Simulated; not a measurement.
# Cs3NaB2: a trial structure relaxed

The task: take a trial cell of Cs3NaB2 to zero force and stress.

Method: DFT PBE, scalar-relativistic, plane waves, PAW.

**1. The structure to begin with**

Symmetry: P6/mmm, No. 191, hexagonal system. Conventional cell: a = 7.316 Å, b = 7.316 Å, c = 4.007 Å, α = 90.00°, β = 90.00°, γ = 120.00°. Cs (site symmetry mmm) is surrounded by 4 B at 2.91 Å. Na (site symmetry 6/mmm) is surrounded by 2 Na at 4.01 Å and 12 Cs at 4.17 Å and 6 B at 4.22 Å. B (site symmetry -6m2) is surrounded by 6 Cs at 2.91 Å.

Coordinates:

```
Cs Na B
1.0
     7.31581    0.00000    0.00000
    -3.65791    6.33568    0.00000
     0.00000    0.00000    4.00739
Cs Na B
3 1 2
Direct
  0.50000 0.00000 0.50000
  0.50000 0.50000 0.50000
  0.00000 0.50000 0.50000
  0.00000 0.00000 0.00000
  0.33333 0.66667 0.00000
  0.66667 0.33333 0.00000
```

Recipe of the guess: species swapped into a database cell of TbB2Ru3 (P6/mmm, No. 191), with Na on the Tb sites and Cs on the Ru sites. Lengths come from tabulated atomic sizes and are only a guess.

**2. A first look at the guess**

File input.yaml:

```yaml
crystal:
  lattice:
    - [7.31581091, 0.0, 0.0]
    - [-3.65790546, 6.3356781, 0.0]
    - [0.0, 0.0, 4.0073867]
  atoms:
    - { symbol: Cs, position: [0.5, 0.0, 0.5] }
    - { symbol: Cs, position: [0.5, 0.5, 0.5] }
    - { symbol: Cs, position: [0.0, 0.5, 0.5] }
    - { symbol: Na, position: [0.0, 0.0, 0.0] }
    - { symbol: B, position: [0.33333333, 0.66666667, 0.0] }
    - { symbol: B, position: [0.66666667, 0.33333333, 0.0] }
basis:
  ecutwfc: 420
kpoints:
  mp_grid: { grid: [3, 3, 4] }
hamiltonian:
  xc: pbe
scf:
  occupations: { method: gaussian, width: 0.1 }
  lower_state_search: "off"
output:
  forces: true
  stress: true
  eigenvalues: true
```

On the command line:

```sh
> dft run input.yaml --threads 1 --pin off --max-ram 2048MiB --backend cpu --events-out ev --progress --plain --runs-dir out
```

The log of the run, cut to the lines that bear on the results:

```text
[...]
SCF converged after 7 iterations
Free energy (F): -18800.923581 eV
[...]
E sigma→0 (E₀):  -18800.907573 eV
Entropy (-TS):   -0.032016 eV (-5.336 meV/atom)
Fermi energy:    6.307647 eV
[...]
--- Forces (eV/Å), atoms counted from 1 ---
  atom   1  Cs    -0.00000000     0.00000000     0.00000000
  atom   2  Cs     0.00000000     0.00000000     0.00000000
  atom   3  Cs     0.00000000     0.00000000     0.00000000
  atom   4  Na    -0.00000000    -0.00000000     0.00000000
  atom   5  B     -0.00000000    -0.00000000     0.00000000
  atom   6  B      0.00000000     0.00000000    -0.00000000
[...]
--- Stress (GPa, compression-positive) ---
        5.201811      -0.000000       0.000000
       -0.000000       5.201811      -0.000000
        0.000000      -0.000000       6.954112
  P = ⅓ Tr σ = 5.7859 GPa (57.859 kbar)
--- Band table (eV; the first three rows and the last of 9) ---
  k-point 0: bands = ["-46.6565", "-18.5797", "-18.5797", "-18.5770", "-16.1668", "-15.7720", "-15.7720", "-5.0672", "-3.6231", "-3.6231", "-2.6791", "-2.1742", "-2.1037", "-2.1037", "-1.9474", "-1.9474", "0.5486", "3.0511", "4.8970", "5.4544", "5.4544", "5.6253", "7.5104", "7.5104", [...]
[...]
```

Wall time 1.7 s (1 thread of AMD EPYC 9R14 (Zen 4), shared host); peak memory 0.47 GiB.

Read-out: pressure 5.8 GPa, largest force 0.00 eV/Å, gap on this mesh none (metal). A guess like this is first relaxed loosely on the coarse mesh.

**3. Coarse relaxation**

input.yaml, as its differences from that of step 2:

```diff
@@ -25 +25,6 @@
   eigenvalues: true
+relax:
+  adjacent_minimum: "off"
+  f_tol: 0.04
+  max_steps: 70
+  cell: { stress_tol: 0.4 }
```

On the command line:

```sh
> dft run input.yaml --threads 1 --pin off --max-ram 2048MiB --backend cpu --events-out ev --progress --plain --runs-dir out
```

The log of the run:

```text
Warning: RAYON_NUM_THREADS=1 ignored (pool sized by the plan → 1); use --threads N
Engine: dft, x86_64-unknown-linux-gnu
Pseudopotentials: kind: paw
Pseudopotential: Cs, paw, valence charge 9, recommended cutoff 420 eV (normal), Cs.paw
Pseudopotential: Na, paw, valence charge 9, recommended cutoff 420 eV (normal), Na.paw
Pseudopotential: B, paw, valence charge 3, recommended cutoff 420 eV (normal), B.paw
Functional definition: PBE
  parameter kappa = 0.804
  parameter beta = 0.06672455060314922
  exchange = pbe_x(kappa = kappa, mu = beta*pi^2/3)
  correlation = pbe_c(beta = beta)
Crystal: 6 atoms, lattice volume = 185.745 Å³
Basis set: ecut = 420 eV, 3625 PW (Γ), exchange–correlation on 100×100×54 points (8 copies of the dense FFT grid, shifted against one another)
Bands: 27, of which v1, the nominal top of the filled ones, is band 21 counted from 1 (20 counted from 0)
Symmetry: 24 space group operations
Space group: P6/mmm (ITA 191), of the structure as read, at distance tolerance 5.7e-5 Å
k-points: 9 of 36
Non-local potential: Cs, projectors of the file, l = 0: 3, l = 1: 2, l = 2: 2, l = 3: 2
Non-local potential: Na, projectors of the file, l = 0: 3, l = 1: 2, l = 2: 1
Non-local potential: B, projectors of the file, l = 0: 2, l = 1: 2, l = 2: 1
PAW form: soft (Blöchl's): semilocal exchange-correlation on the pseudo side does not see the compensation charge
PAW one-centre angular grid: Cs, 194 points (default); XC on 64 Gauss nodes
PAW one-centre angular grid: Na, 110 points (default); XC on 64 Gauss nodes
PAW one-centre angular grid: B, 110 points (default); XC on 64 Gauss nodes
Initial density: superposition of atomic densities (neutral atoms: chi_scale 0, normalization atom), corrected by the library's trained network
Initial wavefunctions: pseudopotential atomic-orbital guess
Functional: x = pbe(κ = 0.804, μ = 0.2195149727645171), c = pbe(β = 0.06672455060314922)
SCF iter   1: F=—  HF=-18800.986298 eV  |F-HF|=—  |Δ(HF+E_count)|=         —  Δρ=6.08e-3  dr2=2.95e-1  ethr=1.77e-3  ⟨swp⟩=8.2  Hψ=1197  notcnv=0
preconditioner: auto → Resta (q_TF=auto, 2.130 Å⁻¹)  ε∞=4.1  [insulator: Δε(μ)=0.101 eV  Ē_g=8.164 eV  σ=0.100 eV  W_gap=0.52  n_scr=32 (ndim 8)  ℏωp=14.4 eV  f_vac=0.000  D(μ)=5.44/eV (n_scr^D=32)  ε∞_Penn≈4.1]
SCF iter   2: F=—  HF=-18800.931035 eV  |F-HF|=—  |Δ(HF+E_count)|=   5.53e-2  Δρ=2.43e-3  dr2=4.86e-2  ethr=7.02e-4  ⟨swp⟩=2.0  Hψ=340  notcnv=0  defer=1
SCF iter   3: F=—  HF=-18800.923343 eV  |F-HF|=—  |Δ(HF+E_count)|=   7.69e-3  Δρ=6.32e-4  dr2=1.22e-3  ethr=1.16e-4  ⟨swp⟩=2.0  Hψ=267  notcnv=0  defer=2
SCF iter   4: F=—  HF=-18800.923549 eV  |F-HF|=—  |Δ(HF+E_count)|=   2.05e-4  Δρ=1.92e-4  dr2=1.87e-4  ethr=2.91e-6  ⟨swp⟩=2.6  Hψ=390  notcnv=0  defer=2
SCF iter   5: F=—  HF=-18800.923550 eV  |F-HF|=—  |Δ(HF+E_count)|=   1.38e-6  Δρ=5.26e-5  dr2=8.37e-6  ethr=4.45e-7  ⟨swp⟩=2.0  Hψ=391  notcnv=0  defer=2
SCF iter   6: F=—  HF=-18800.923581 eV  |F-HF|=—  |Δ(HF+E_count)|=   3.11e-5  Δρ=2.46e-5  dr2=8.29e-7  ethr=1.99e-8  ⟨swp⟩=2.0  Hψ=425  notcnv=0  defer=3
SCF iter   7: F=-18800.923581 eV  HF=-18800.923581 eV  |F-HF|=1.55e-8  |Δ(HF+E_count)|=   2.06e-7  Δρ=4.92e-6  dr2=5.52e-8  ethr=2.38e-10  ⟨swp⟩=8.7  Hψ=1172  notcnv=0
SCF 1 converged in 7 iterations: F = -18800.923581 eV  dr2 = 5.52e-8
relax step   1: F+E_penalty+E_count = -18800.92358089 eV  Δ(F+E_penalty+E_count) = +0.000e0 eV  max|allowed force component| = 1.110e-16 eV/Å  Δτ_max = 0.0000 Å  P = +5.786 GPa  Ω = 185.745 Å³  (7 SCF iters, dr2 threshold 1.00e-7 eV, accepted)
Crystal: 6 atoms, lattice volume = 208.047 Å³
Basis set: ecut = 420 eV, 4071 PW (Γ), exchange–correlation on 100×100×54 points (8 copies of the dense FFT grid, shifted against one another)
Initial density: handed on by an earlier stage of this run
Initial wavefunctions: those handed on with the density
iter 1 solved again at ethr=6.29e-4 eV; its pass at ethr=3.10e-3 eV (dr2=2.64e-1 eV) is discarded
SCF iter   1: F=—  HF=-18801.613333 eV  |F-HF|=—  |Δ(HF+E_count)|=         —  Δρ=6.14e-3  dr2=2.67e-1  ethr=6.29e-4  ⟨swp⟩=1.0  Hψ=1370  notcnv=0
preconditioner: auto → Kerker (q_TF=auto, 2.090 Å⁻¹)  [metal: Δε(μ)=0.033 eV  Ē_g=8.086 eV  σ=0.100 eV  W_gap=0.18  n_scr=32 (ndim 8)  ℏωp=13.6 eV  f_vac=0.000  D(μ)=9.87/eV (n_scr^D=74)]
SCF iter   2: F=—  HF=-18801.566401 eV  |F-HF|=—  |Δ(HF+E_count)|=   4.69e-2  Δρ=3.19e-3  dr2=7.75e-2  ethr=6.29e-4  ⟨swp⟩=2.0  Hψ=288  notcnv=0
SCF iter   3: F=—  HF=-18801.548616 eV  |F-HF|=—  |Δ(HF+E_count)|=   1.78e-2  Δρ=6.71e-4  dr2=1.15e-3  ethr=1.84e-4  ⟨swp⟩=2.0  Hψ=321  notcnv=0
SCF iter   4: F=—  HF=-18801.548738 eV  |F-HF|=—  |Δ(HF+E_count)|=   1.22e-4  Δρ=2.24e-4  dr2=1.55e-4  ethr=2.73e-6  ⟨swp⟩=2.7  Hψ=482  notcnv=0  defer=1
SCF iter   5: F=—  HF=-18801.548796 eV  |F-HF|=—  |Δ(HF+E_count)|=   5.77e-5  Δρ=7.30e-5  dr2=1.84e-5  ethr=3.68e-7  ⟨swp⟩=2.0  Hψ=428  notcnv=0  defer=1
SCF iter   6: F=—  HF=-18801.548799 eV  |F-HF|=—  |Δ(HF+E_count)|=   3.44e-6  Δρ=3.79e-5  dr2=8.57e-6  ethr=4.39e-8  ⟨swp⟩=2.0  Hψ=429  notcnv=0  defer=1
SCF iter   7: F=—  HF=-18801.548799 eV  |F-HF|=—  |Δ(HF+E_count)|=   8.10e-7  Δρ=1.05e-5  dr2=8.56e-7  ethr=2.04e-8  ⟨swp⟩=2.0  Hψ=324  notcnv=0  defer=1
SCF iter   8: F=-18801.548798 eV  HF=-18801.548798 eV  |F-HF|=5.96e-9  |Δ(HF+E_count)|=   6.59e-8  Δρ=2.38e-6  dr2=2.62e-8  ethr=1.43e-9  ⟨swp⟩=6.4  Hψ=857  notcnv=0
SCF 2 converged in 8 iterations: F = -18801.548798 eV  dr2 = 2.62e-8
relax step   2: F+E_penalty+E_count = -18801.54879845 eV  Δ(F+E_penalty+E_count) = -6.252e-1 eV  max|allowed force component| = 1.465e-16 eV/Å  Δτ_max = 0.0000 Å  P = +3.259 GPa  Ω = 208.047 Å³  energy of the carried Pulay correction = -2.355e-3 eV  (8 SCF iters, dr2 threshold 6.00e-7 eV, accepted)
Crystal: 6 atoms, lattice volume = 234.827 Å³
Basis set: ecut = 420 eV, 4545 PW (Γ), exchange–correlation on 100×100×54 points (8 copies of the dense FFT grid, shifted against one another)
iter 1 solved again at ethr=6.99e-4 eV; its pass at ethr=3.10e-3 eV (dr2=2.94e-1 eV) is discarded
SCF iter   1: F=—  HF=-18802.001119 eV  |F-HF|=—  |Δ(HF+E_count)|=         —  Δρ=5.67e-3  dr2=2.95e-1  ethr=6.99e-4  ⟨swp⟩=1.1  Hψ=1379  notcnv=0
preconditioner: auto → Kerker (q_TF=auto, 2.048 Å⁻¹)  [metal: Δε(μ)=0.006 eV  Ē_g=7.889 eV  σ=0.100 eV  W_gap=0.03  n_scr=32 (ndim 8)  ℏωp=12.8 eV  f_vac=0.000  D(μ)=12.17/eV (n_scr^D=112)]
SCF iter   2: F=—  HF=-18801.956114 eV  |F-HF|=—  |Δ(HF+E_count)|=   4.50e-2  Δρ=2.82e-3  dr2=8.07e-2  ethr=6.99e-4  ⟨swp⟩=1.4  Hψ=251  notcnv=0
SCF iter   3: F=—  HF=-18801.940295 eV  |F-HF|=—  |Δ(HF+E_count)|=   1.58e-2  Δρ=5.41e-4  dr2=9.32e-4  ethr=1.92e-4  ⟨swp⟩=2.0  Hψ=310  notcnv=0
SCF iter   4: F=—  HF=-18801.940402 eV  |F-HF|=—  |Δ(HF+E_count)|=   1.07e-4  Δρ=1.85e-4  dr2=9.10e-5  ethr=2.22e-6  ⟨swp⟩=2.7  Hψ=484  notcnv=0
SCF iter   5: F=—  HF=-18801.940469 eV  |F-HF|=—  |Δ(HF+E_count)|=   6.75e-5  Δρ=6.54e-5  dr2=1.45e-5  ethr=2.17e-7  ⟨swp⟩=2.0  Hψ=387  notcnv=0
SCF iter   6: F=—  HF=-18801.940474 eV  |F-HF|=—  |Δ(HF+E_count)|=   4.68e-6  Δρ=3.25e-5  dr2=3.83e-6  ethr=3.46e-8  ⟨swp⟩=2.0  Hψ=400  notcnv=0
SCF iter   7: F=—  HF=-18801.940474 eV  |F-HF|=—  |Δ(HF+E_count)|=   4.27e-8  Δρ=9.86e-6  dr2=6.63e-7  ethr=9.13e-9  ⟨swp⟩=2.0  Hψ=366  notcnv=0
SCF iter   8: F=-18801.940474 eV  HF=-18801.940474 eV  |F-HF|=2.49e-9  |Δ(HF+E_count)|=   2.84e-9  Δρ=2.35e-6  dr2=2.99e-8  ethr=1.43e-9  ⟨swp⟩=6.8  Hψ=1074  notcnv=0
SCF 3 converged in 8 iterations: F = -18801.940474 eV  dr2 = 2.99e-8
relax step   3: F+E_penalty+E_count = -18801.94047394 eV  Δ(F+E_penalty+E_count) = -3.917e-1 eV  max|allowed force component| = 4.163e-17 eV/Å  Δτ_max = 0.0000 Å  P = +1.523 GPa  Ω = 234.827 Å³  energy of the carried Pulay correction = -4.852e-3 eV  (8 SCF iters, dr2 threshold 6.00e-7 eV, accepted)
[... from here on, the SCF cycles and remarks between the steps are left out ...]
relax step   4: F+E_penalty+E_count = -18802.08727054 eV  Δ(F+E_penalty+E_count) = -1.468e-1 eV  max|allowed force component| = 1.203e-16 eV/Å  Δτ_max = 0.0000 Å  P = +0.287 GPa  Ω = 262.053 Å³  energy of the carried Pulay correction = -7.092e-3 eV  (7 SCF iters, dr2 threshold 6.00e-7 eV, accepted)
relax step   5: F+E_penalty+E_count = -18802.12344969 eV  Δ(F+E_penalty+E_count) = -3.618e-2 eV  max|allowed force component| = 1.103e-16 eV/Å  Δτ_max = 0.0000 Å  P = +0.462 GPa  Ω = 262.053 Å³  stress off target by 4.84e-1 GPa  SCF on the basis re-selected at this cell (its energy is not comparable with the rows above)  (8 SCF iters)
relax step   6: F+E_penalty+E_count = -18802.14609973 eV  Δ(F+E_penalty+E_count) = -2.265e-2 eV  max|allowed force component| = 1.264e-16 eV/Å  Δτ_max = 0.0000 Å  P = +0.160 GPa  Ω = 274.068 Å³  energy of the carried Pulay correction = -9.808e-4 eV  (6 SCF iters, dr2 threshold 5.86e-7 eV, accepted)
relax step   7: F+E_penalty+E_count = -18802.15794816 eV  Δ(F+E_penalty+E_count) = -1.185e-2 eV  max|allowed force component| = 2.236e-17 eV/Å  Δτ_max = 0.0000 Å  P = -0.001 GPa  Ω = 284.223 Å³  energy of the carried Pulay correction = -2.090e-3 eV  (9 SCF iters, accepted)
relax step   8: F+E_penalty+E_count = -18802.17636077 eV  Δ(F+E_penalty+E_count) = -1.841e-2 eV  max|allowed force component| = 8.018e-17 eV/Å  Δτ_max = 0.0000 Å  P = -0.326 GPa  Ω = 304.410 Å³  energy of the carried Pulay correction = -5.019e-3 eV  (9 SCF iters, accepted)
relax step   9: F+E_penalty+E_count = -18802.19275400 eV  Δ(F+E_penalty+E_count) = -1.639e-2 eV  max|allowed force component| = 1.511e-16 eV/Å  Δτ_max = 0.0000 Å  P = -0.326 GPa  Ω = 304.541 Å³  energy of the carried Pulay correction = -5.042e-3 eV  (6 SCF iters, dr2 threshold 6.00e-7 eV, accepted)
relax step  10: F+E_penalty+E_count = -18802.22990531 eV  Δ(F+E_penalty+E_count) = -3.715e-2 eV  max|allowed force component| = 1.480e-16 eV/Å  Δτ_max = 0.0000 Å  P = -0.119 GPa  Ω = 293.795 Å³  energy of the carried Pulay correction = -3.436e-3 eV  (6 SCF iters, dr2 threshold 6.00e-7 eV, accepted)
relax step  11: F+E_penalty+E_count = -18802.23749936 eV  Δ(F+E_penalty+E_count) = -7.594e-3 eV  max|allowed force component| = 7.247e-17 eV/Å  Δτ_max = 0.0000 Å  P = +0.008 GPa  Ω = 287.677 Å³  energy of the carried Pulay correction = -2.563e-3 eV  (9 SCF iters, accepted)
Basis set: ecut = 420 eV, 5611 PW (Γ), exchange–correlation on 120×120×60 points (8 copies of the dense FFT grid, shifted against one another)
iter 1 solved again at ethr=2.19e-7 eV; its pass at ethr=3.10e-3 eV (dr2=9.20e-5 eV) is discarded
SCF iter   1: F=—  HF=-18802.239174 eV  |F-HF|=—  |Δ(HF+E_count)|=         —  Δρ=2.46e-4  dr2=7.58e-5  ethr=2.19e-7  ⟨swp⟩=3.3  Hψ=1851  notcnv=0
preconditioner: auto → Kerker (q_TF=auto, 1.980 Å⁻¹)  [metal: Δε(μ)=0.020 eV  Ē_g=7.811 eV  σ=0.100 eV  W_gap=0.11  n_scr=32 (ndim 8)  ℏωp=11.6 eV  f_vac=0.000  D(μ)=12.18/eV (n_scr^D=98)]
SCF iter   2: F=—  HF=-18802.244429 eV  |F-HF|=—  |Δ(HF+E_count)|=   5.25e-3  Δρ=1.21e-4  dr2=3.04e-6  ethr=1.81e-7  ⟨swp⟩=2.0  Hψ=303  notcnv=0
SCF iter   3: F=—  HF=-18802.245770 eV  |F-HF|=—  |Δ(HF+E_count)|=   1.34e-3  Δρ=4.95e-5  dr2=1.87e-6  ethr=7.24e-9  ⟨swp⟩=2.1  Hψ=434  notcnv=0
SCF iter   4: F=—  HF=-18802.245948 eV  |F-HF|=—  |Δ(HF+E_count)|=   1.78e-4  Δρ=2.23e-5  dr2=7.02e-7  ethr=4.45e-9  ⟨swp⟩=2.0  Hψ=429  notcnv=0
SCF iter   5: F=—  HF=-18802.245989 eV  |F-HF|=—  |Δ(HF+E_count)|=   4.07e-5  Δρ=5.83e-6  dr2=1.69e-7  ethr=1.67e-9  ⟨swp⟩=2.0  Hψ=429  notcnv=0
SCF iter   6: F=—  HF=-18802.245991 eV  |F-HF|=—  |Δ(HF+E_count)|=   1.98e-6  Δρ=1.10e-6  dr2=7.51e-9  ethr=4.01e-10  ⟨swp⟩=2.0  Hψ=428  notcnv=0
SCF iter   7: F=-18802.245991 eV  HF=-18802.245991 eV  |F-HF|=4.80e-10  |Δ(HF+E_count)|=   3.74e-8  Δρ=2.74e-7  dr2=8.23e-10  ethr=9.14e-12  ⟨swp⟩=5.0  Hψ=905  notcnv=0
SCF 12 converged in 7 iterations: F = -18802.245991 eV  dr2 = 8.23e-10
relax step  12: F+E_penalty+E_count = -18802.24599091 eV  Δ(F+E_penalty+E_count) = -8.492e-3 eV  max|allowed force component| = 8.789e-17 eV/Å  Δτ_max = 0.0000 Å  P = +0.036 GPa  Ω = 287.677 Å³  stress off target by 9.76e-2 GPa  SCF on the basis re-selected at this cell (its energy is not comparable with the rows above)  (7 SCF iters)
basis re-selected at this cell: Δ(F+E_penalty+E_count) = -8.492e-3 eV, ΔP = +0.028 GPa vs the last step (what re-selecting the basis moved, of the pressure what is left beyond the Pulay correction that the steps carried, after the strain that the cell walked since its last selection, with what the two solves' SCF thresholds leave and, on support functions, any second-order correction that the steps lacked; it is no measure of the basis error at this ecutwfc). The dense FFT grid was sized anew with the basis: this SCF ran on 60×60×30 points, the steps before it on 60×60×32, so part of this shift can come from that change (see relax.cell in the input reference). This SCF's stress stands 9.76e-2 GPa from its target on what of the cell is left free (relax.cell.stress_tol is 4.00e-1 GPa) and its largest allowed force component is 8.79e-17 eV/Å (relax.f_tol is 4.00e-2 eV/Å): within both
SCF converged after 7 iterations
Free energy (F): -18802.245991 eV
Harris-Foulkes:  -18802.245991 eV  (|F-HF|=4.80e-10)
Internal energy: -18802.185203 eV  (E = F + TS)
E sigma→0 (E₀):  -18802.215597 eV
Entropy (-TS):   -0.060788 eV (-10.131 meV/atom)
Fermi energy:    3.203850 eV
--- Per-component energies (eV) ---
  E_band       = -446.329253
  E_kinetic    = 619.261301
  E_local      = -2532.789938  (includes V_loc(G=0)·N_el)
  E_nonlocal   = 236.935815
  E_hartree    = 914.773173
  E_xc         = -615.564342
  E_vxc        = -491.856043  (∫ρ·V_xc dr)
  E_paw        = -15620.283625  (= ΣΔE_a)
  E_vpaw       = -107.426438  (= ΣTr[D̂ρ^β])
  E_aug_tail   = -0.000041  (compensation charges beyond the density's cutoff)
  E_ewald      = -1804.517544
  E_smearing   = -0.060788  (= −TS)
  E_closure    = 0.000000  (closes the sum)
  Σ components = -18802.245991   (vs F -18802.245991, Δ=0.00e0)
--- Forces (eV/Å), atoms counted from 1 ---
  atom   1  Cs     0.00000000     0.00000000     0.00000000
  atom   2  Cs     0.00000000     0.00000000     0.00000000
  atom   3  Cs     0.00000000     0.00000000     0.00000000
  atom   4  Na     0.00000000     0.00000000     0.00000000
  atom   5  B     -0.00000000     0.00000000    -0.00000000
  atom   6  B      0.00000000    -0.00000000     0.00000000
  max |Σ_I F_I| component: 2.78e-17 eV/Å
--- Stress (GPa, compression-positive) ---
        0.005917      -0.000000       0.000000
       -0.000000       0.005917       0.000000
        0.000000       0.000000       0.097583
  P = ⅓ Tr σ = 0.0365 GPa (0.365 kbar)
--- Band table (eV; the first three rows and the last of 9) ---
  k-point 0: bands = ["-50.1385", "-22.0607", "-22.0607", "-22.0466", "-19.1636", "-19.1173", "-19.1173", "-6.7063", "-6.2403", "-6.2403", "-5.9261", "-5.7899", "-5.7899", "-5.6482", "-5.5587", "-5.5587", "-2.4586", "-1.1604", "2.0952", "2.5570", "2.5570", "3.7625", "3.8055", "3.8055", "4.6235", "5.3324", "5.3324"]
  k-point 1: bands = ["-50.1384", "-22.0605", "-22.0605", "-22.0496", "-19.1268", "-19.0825", "-19.0825", "-6.5235", "-6.2279", "-6.1672", "-6.1672", "-6.0167", "-6.0167", "-5.8789", "-5.7256", "-5.7256", "-1.8780", "-1.6814", "2.6383", "3.1844", "3.2426", "3.2426", "3.2538", "3.2538", "3.8322", "5.4353", "5.4353"]
  k-point 2: bands = ["-50.1384", "-22.0602", "-22.0602", "-22.0526", "-19.0895", "-19.0472", "-19.0472", "-6.6919", "-6.4175", "-6.4175", "-6.3097", "-6.0918", "-6.0918", "-5.8306", "-5.6580", "-5.6580", "-2.2004", "-1.2749", "2.0579", "2.7347", "2.7347", "3.9370", "4.0485", "4.0485", "4.0806", "4.5757", "5.4844"]
  k-point 8: bands = ["-50.1384", "-22.0602", "-22.0602", "-22.0526", "-19.0684", "-19.0684", "-19.0472", "-6.5623", "-6.5623", "-6.4180", "-6.0644", "-6.0644", "-6.0443", "-5.9015", "-5.9015", "-5.7142", "-1.7623", "-1.7623", "2.9332", "2.9332", "3.0316", "3.2290", "3.3690", "3.3690", "4.5170", "4.9907", "5.8810"]
--- Relaxed structure (10 steps of the walk, 10 accepted, 2 SCFs on fresh bases) ---
  F+E_penalty+E_count = -18802.24599091 eV   max|allowed force component| = 8.789e-17 eV/Å   (the final SCF, on the basis selected at the relaxed cell)
  cell:  # Å, volume = 287.6773 Å³
    - [8.970859998786155, 3.5398184986494174e-9, -1.368770012049645e-26]
    - [-4.48543000245865, 7.76899265097254, -3.0040983854083194e-17]
    - [-1.8035777351371145e-34, -1.9001255635830597e-17, 4.127687913673934]
  atoms:
    - { symbol: Cs, position: [0.5000000000000001, 8.568426885467836e-27, 0.5000000000000001] }
    - { symbol: Cs, position: [0.5, 0.5, 0.5000000000000001] }
    - { symbol: Cs, position: [-5.489970594812612e-17, 0.5, 0.5000000000000001] }
    - { symbol: Na, position: [-1.9058656867817921e-35, 5.1307460022403955e-34, -1.6589548511296103e-37] }
    - { symbol: B, position: [0.33333333333333337, 0.6666666666666667, -9.244463733058732e-33] }
    - { symbol: B, position: [0.6666666666666667, 0.33333333333333337, 8.474091755303838e-33] }
```

Run time: 28 s. Hardware: 1 thread of AMD EPYC 9R14 (Zen 4), shared host; peak memory 0.56 GiB.

The steps of the relaxation:

| step | energy from step 1 (eV/cell) | largest force component (eV/Å) | pressure (GPa) | volume (Å³) |
| --- | --- | --- | --- | --- |
| 1 | 0.0000 | 0.0000 | 5.79 | 185.74 |
| 2 | -0.6252 | 0.0000 | 3.26 | 208.05 |
| 3 | -1.0169 | 0.0000 | 1.52 | 234.83 |
| 4 | -1.1637 | 0.0000 | 0.29 | 262.05 |
| 5 | -1.1999 | 0.0000 | 0.46 | 262.05 |
| 6 | -1.2225 | 0.0000 | 0.16 | 274.07 |
| 7 | -1.2344 | 0.0000 | 0.00 | 284.22 |
| 8 | -1.2528 | 0.0000 | -0.33 | 304.41 |
| 9 | -1.2692 | 0.0000 | -0.33 | 304.54 |
| 10 | -1.3063 | 0.0000 | -0.12 | 293.80 |
| 11 | -1.3139 | 0.0000 | 0.01 | 287.68 |
| 12 | -1.3224 | 0.0000 | 0.04 | 287.68 |

Step 1 is the start. Steps 5, 12 each repeat the geometry before them on a plane-wave basis chosen anew, so the energy can jump there without any move.

|  | before | after | change |
| --- | --- | --- | --- |
| a (Å) | 7.316 | 8.971 | +22.6 % |
| b (Å) | 7.316 | 8.971 | +22.6 % |
| c (Å) | 4.007 | 4.128 | +3.0 % |
| volume (Å³/atom) | 30.96 | 47.95 | +54.9 % |
| shortest distance (Å) | 2.911 | 3.311 | +13.8 % |
| space group (0.01 Å) | P6/mmm | P6/mmm | same |

The run keeps the 24 symmetry operations of the start, so it could not have lowered the symmetry.

[end of part 1 of 2]
